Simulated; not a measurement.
Working through harmonic frequencies at the relaxed geometry of AsBH₆OSi, SMILES [SiH3]OB[AsH2]

With the DFT code, driven from Python.

Notebook, run cell by cell (the value of a cell's last expression is shown):

**Cell 1**
```python
import dft as az
from ase import Atoms
import numpy as np
```

**Cell 2**
```python
atoms = Atoms(['Si', 'O', 'B', 'As', 'H', 'H', 'H', 'H', 'H', 'H'], positions=[
    (-1.2825, -0.6685, -0.476),
    (-0.2671, -0.9497, 0.8842),
    (0.385, 0.3301, 1.16),
    (2.2322, 0.7328, 0.388),
    (-0.4775, -0.2448, -1.6335),
    (-2.2847, 0.3619, -0.1585),
    (-1.9815, -1.9152, -0.8206),
    (-0.1133, 1.0967, 1.909),
    (2.1564, -0.4772, -0.5999),
    (1.6329, 1.7341, -0.6527),
])
molecule = az.Crystal.molecule_from_ase(atoms)
```

**Cell 3**
```python
base = (
    molecule.calculation()
    .basis(gaussian='def2-SVP')
    .functional('pbe0')
)
symbols = [site.symbol for site in molecule.cartesian_sites]
start = np.array([site.position_ang for site in molecule.cartesian_sites], dtype=float)
rep = base.relax(force_tolerance=0.003).run(threads=1, backend='cpu').report
end = np.array(rep['positions_ang'])
```

**Cell 4**
```python
print('bond        before    after (A)')
for i, j in [(0, 1), (0, 4), (0, 5), (0, 6), (1, 2), (2, 3), (2, 7), (3, 8), (3, 9)]:
    d0, d1 = (np.linalg.norm(xyz[i] - xyz[j]) for xyz in (start, end))
    print(f'{symbols[i]}{i}-{symbols[j]}{j}'.ljust(10), f'{d0:8.4f} {d1:8.4f}')
for i, j, k in [(1, 0, 4), (1, 0, 5), (1, 0, 6), (4, 0, 5), (4, 0, 6), (5, 0, 6), (0, 1, 2), (1, 2, 3)]:
    u, v = end[i] - end[j], end[k] - end[j]
    print(f'angle {symbols[i]}{i}-{symbols[j]}{j}-{symbols[k]}{k}: {np.degrees(np.arccos(np.clip(u @ v / np.linalg.norm(u) / np.linalg.norm(v), -1, 1))):.2f} deg')
```
Output:
```text
bond        before    after (A)
Si0-O1       1.7205   1.6851
Si0-H4       1.4722   1.4881
Si0-H5       1.4721   1.4921
Si0-H6       1.4702   1.4880
O1-B2        1.4626   1.3469
B2-As3       2.0421   2.0354
B2-H7        1.1819   1.2178
As3-H8       1.5639   1.5202
As3-H9       1.5636   1.5205
angle O1-Si0-H4: 107.77 deg
angle O1-Si0-H5: 109.82 deg
angle O1-Si0-H6: 107.73 deg
angle H4-Si0-H5: 110.61 deg
angle H4-Si0-H6: 110.17 deg
angle H5-Si0-H6: 110.64 deg
angle Si0-O1-B2: 133.35 deg
angle O1-B2-As3: 119.95 deg
```

**Cell 5**
```python
minimum = az.Crystal.molecule()
for symbol, xyz in zip(symbols, end):
    minimum = minimum.atom(symbol, xyz.tolist())
vibrating = minimum.calculation()
vibrating = vibrating.basis(gaussian='def2-SVP')
vibrating = vibrating.functional('pbe0').phonons(temperatures=(100, 500, 100))
vib = vibrating.run(threads=1, backend='cpu').report['vibrations']
sums = vib['harmonic_sums']
modes = [m['omega_inv_cm'] for m in sums['modes_at_gamma'] if m['rigid_motion'] == 'no']
print('frequencies (1/cm):', ' '.join(f'{w:.0f}' for w in modes))
print('imaginary modes:', sum(w < 0 for w in modes), ' zero-point energy:', round(sums['zero_point_energy_ev'], 4), 'eV')
print('T (K)   F_vib (eV)   S_vib (meV/K)   C_vib (meV/K)')
for row in zip(sums['temperatures_k'], sums['vibrational_free_energy_ev'], vib['entropy_ev_per_k'], vib['heat_capacity_ev_per_k']):
    print(f'{row[0]:6.1f} {row[1]:11.4f} {1000 * row[2]:13.4f} {1000 * row[3]:15.4f}')
```
Output:
```text
frequencies (1/cm): 80 94 117 178 215 485 549 708 722 725 806 852 944 949 962 996 1115 1385 2234 2247 2251 2270 2273 2557
imaginary modes: 0  zero-point energy: 1.5939 eV
T (K)   F_vib (eV)   S_vib (meV/K)   C_vib (meV/K)
 100.0      1.5852        0.2395          0.3194
 200.0      1.5466        0.5236          0.5297
 300.0      1.4811        0.7839          0.7694
 400.0      1.3901        1.0349          0.9784
 500.0      1.2746        1.2719          1.1458
```

**Cell 6**
```python
heavier = vibrating.phonons(masses={'H': 2.014102}).run(threads=1, backend='cpu').report['vibrations']['harmonic_sums']
print('deuterated (1/cm):', ' '.join(f'{m["omega_inv_cm"]:.0f}' for m in heavier['modes_at_gamma'] if m['rigid_motion'] == 'no'))
print('zero-point energy falls by', round(sums['zero_point_energy_ev'] - heavier['zero_point_energy_ev'], 4), 'eV')
```
Output:
```text
deuterated (1/cm): 59 86 107 141 201 365 418 536 546 594 679 684 691 693 733 794 893 1366 1589 1603 1604 1636 1643 1895
zero-point energy falls by 0.3816 eV
```

The frequencies are harmonic and unscaled, in a modest basis. The result belongs to the one conformer reached from this start, and soft torsions count as harmonic oscillators. Finished in 8.8 min on 1 thread of Intel(R) Xeon(R) Platinum 8488C (Sapphire Rapids), with other jobs on the host, peak memory 0.33 GiB.

(Lines on the test bed's own set-up are left out of the output.)
